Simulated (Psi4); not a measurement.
**wB97M-V/def2-TZVPPD run of ZnH2 (SMILES [H][Zn][H])**

Aim: the energy change on altering one bond length of ZnH2 at wB97M-V/def2-TZVPPD, from 2 runs. 

The results are computed with Psi4 1.11.

1 further run of the same task is left out (set aside as unsound or not needed).

## Step 1: The structure to begin with

ZnH2 has 3 atoms, charge 0, and is taken as a singlet. As SMILES, `[H][Zn][H]`. Geometry: a GFN2-xTB relaxation, a rough one for these elements and not checked as a minimum.

Bond lengths: Zn1–H2 1.499 Å, Zn1–H3 1.499 Å. Angles: H2–Zn1–H3 180.0°.

## Step 2: A single-point energy at wB97M-V/def2-TZVPPD

Input file h2zn.inp:

```
memory 1600 mb

molecule {
  0 1
  Zn     0.000210     0.000120    -0.000080
  H     -0.018120    -0.022340     1.498900
  H      0.017920     0.022220    -1.498820
  symmetry c1
  no_reorient
  no_com
}

set {
  basis def2-TZVPPD
  reference rks
  puream true
  e_convergence 1e-09
  d_convergence 1e-08
  scf_type pk
  dft_radial_points 99
  dft_spherical_points 590
}

e_tot, wfn = energy("wb97m-v", return_wfn=True)
```

The run is started by

```console
$ psi4 h2zn.inp h2zn.out -n 1
```

h2zn.out:

```text
[...]
  Running in c1 symmetry.
[...]
  Nuclear repulsion =   21.355811379207452
[...]
  Multiplicity = 1
[...]
  Nalpha       = 16
  Nbeta        = 16
[...]
    Number of basis functions: 101
[...]
   @RKS iter   1: -1777.94897232702147   -8.41289e-01   4.03580e-02 ADIIS/DIIS
[...]
   @RKS iter  11: -1780.45548266562810   -6.59384e-12   4.60453e-09 DIIS
[...]
    Orbital Energies [Eh]
    ---------------------
    Doubly Occupied:
       1A   -347.845583     2A    -42.505803     3A    -37.376739
       4A    -37.376739     5A    -37.374093     6A     -5.013511
       7A     -3.372938     8A     -3.372938     9A     -3.367928
      10A     -0.644155    11A     -0.626127    12A     -0.626127
      13A     -0.622617    14A     -0.622617    15A     -0.447400
      16A     -0.378697
[...]
  @RKS Final Energy: -1780.45548266562810
   => Energetics <=
    Nuclear Repulsion Energy =             21.3558113792074522
    One-Electron Energy =               -2525.3520568808198732
    Two-Electron Energy =                 780.3226956485397068
    DFT Exchange-Correlation Energy =     -56.9174557220549389
    Empirical Dispersion Energy =           0.0000000000000000
    VV10 Nonlocal Energy =                  0.1355229094996599
    Total Energy =                      -1780.4554826656280966
[...]
 Multipole Moments:
 ------------------------------------------------------------------------------------
     Multipole            Electronic (a.u.)      Nuclear  (a.u.)        Total (a.u.)
 ------------------------------------------------------------------------------------
 L = 1.  Multiply by 2.5417464519 to convert [e a0] to [Debye]
 Dipole X            :         -0.0111710            0.0115273            0.0003564
 Dipole Y            :         -0.0063690            0.0065762            0.0002073
 Dipole Z            :          0.0042011           -0.0043842           -0.0001830
 Magnitude           :                                                    0.0004511
[...]
```

Run time: 23 s. Hardware: 1 thread of Intel Xeon 6975P-C (Granite Rapids), shared host; peak memory 0.89 GiB.

## Step 3: The distorted shape, same level

Input file h2zn.py:

```python
import psi4

psi4.set_memory('1600 MB')
psi4.set_num_threads(1)
psi4.set_output_file('h2zn.out', False)

m = psi4.geometry("""
Zn     0.014874     0.018088    -1.199295
H     -0.018120    -0.022340     1.498900
H      0.032584     0.040188    -2.698035
symmetry c1
""")

psi4.set_options({
    'basis': 'def2-TZVPPD',
    'reference': 'rks',
    'puream': True,
    'e_convergence': 1e-09,
    'd_convergence': 1e-08,
    'scf_type': 'pk',
    'dft_radial_points': 99,
    'dft_spherical_points': 590,
})

E, wfn = psi4.energy('wb97m-v', return_wfn=True)
print('E =', round(E, 9))
```

The run is started by

```console
$ python h2zn.py
```

h2zn.out:

```text
[...]
  Running in c1 symmetry.
[...]
  Nuclear repulsion =   16.599194767215007
[...]
  Multiplicity = 1
[...]
  Nalpha       = 16
  Nbeta        = 16
[...]
    Number of basis functions: 101
[...]
   @RKS iter   1: -1777.50661252398936   -7.09385e-01   4.09721e-02 DIIS/ADIIS
[...]
   @RKS iter  12: -1780.35747154304227   -2.75122e-11   9.78039e-09 DIIS
[...]
    Orbital Energies [Eh]
    ---------------------
    Doubly Occupied:
       1A   -347.887103     2A    -42.541817     3A    -37.413244
       4A    -37.413244     5A    -37.410591     6A     -5.051827
       7A     -3.411647     8A     -3.411647     9A     -3.406543
      10A     -0.670960    11A     -0.664934    12A     -0.664934
      13A     -0.660813    14A     -0.660813    15A     -0.462892
      16A     -0.307009
[...]
  @RKS Final Energy: -1780.35747154304227
   => Energetics <=
    Nuclear Repulsion Energy =             16.5991947672150069
    One-Electron Energy =               -2514.7531600260745108
    Two-Electron Energy =                 774.4990907222664873
    DFT Exchange-Correlation Energy =     -56.8387009502680911
    Empirical Dispersion Energy =           0.0000000000000000
    VV10 Nonlocal Energy =                  0.1361039438185604
    Total Energy =                      -1780.3574715430424931
[...]
 Multipole Moments:
 ------------------------------------------------------------------------------------
     Multipole            Electronic (a.u.)      Nuclear  (a.u.)        Total (a.u.)
 ------------------------------------------------------------------------------------
 L = 1.  Multiply by 2.5417464519 to convert [e a0] to [Debye]
 Dipole X            :         -0.0418428            0.0216287           -0.0202141
 Dipole Y            :         -2.2594953            1.1581643           -1.1013310
 Dipole Z            :          0.0000000            0.0000000            0.0000000
 Magnitude           :                                                    1.1015165
[...]
```

On the terminal:

```text
E = -1780.357471543
```

Wall time 24 s (1 thread of Intel Xeon 6975P-C (Granite Rapids), shared host); peak memory 0.85 GiB.

## Step 4: Outcome

Level: wB97M-V/def2-TZVPPD.

| quantity | value |
| --- | --- |
| first shape: total energy | -1780.45548 Eh |
| first shape: dipole moment | 0.00 D |
| first shape: HOMO energy | -10.30 eV |
| first shape: LUMO energy | 0.28 eV |
| first shape: HOMO–LUMO gap | 10.59 eV |
| distorted shape: total energy | -1780.35747 Eh |
| distorted shape: dipole moment | 2.80 D |
| distorted shape: HOMO energy | -8.35 eV |
| distorted shape: LUMO energy | -0.44 eV |
| distorted shape: HOMO–LUMO gap | 7.92 eV |
| energy change with the Zn1–H2 bond stretched from 1.499 to 2.699 Å | 2.667 eV |

In words: With the Zn1–H2 bond stretched from 1.499 to 2.699 Å the energy rises by 2.67 eV (62 kcal/mol). The first shape isn't relaxed at this level, so the change isn't measured from a minimum. A restricted reference can't describe the breaking bond well at this length.
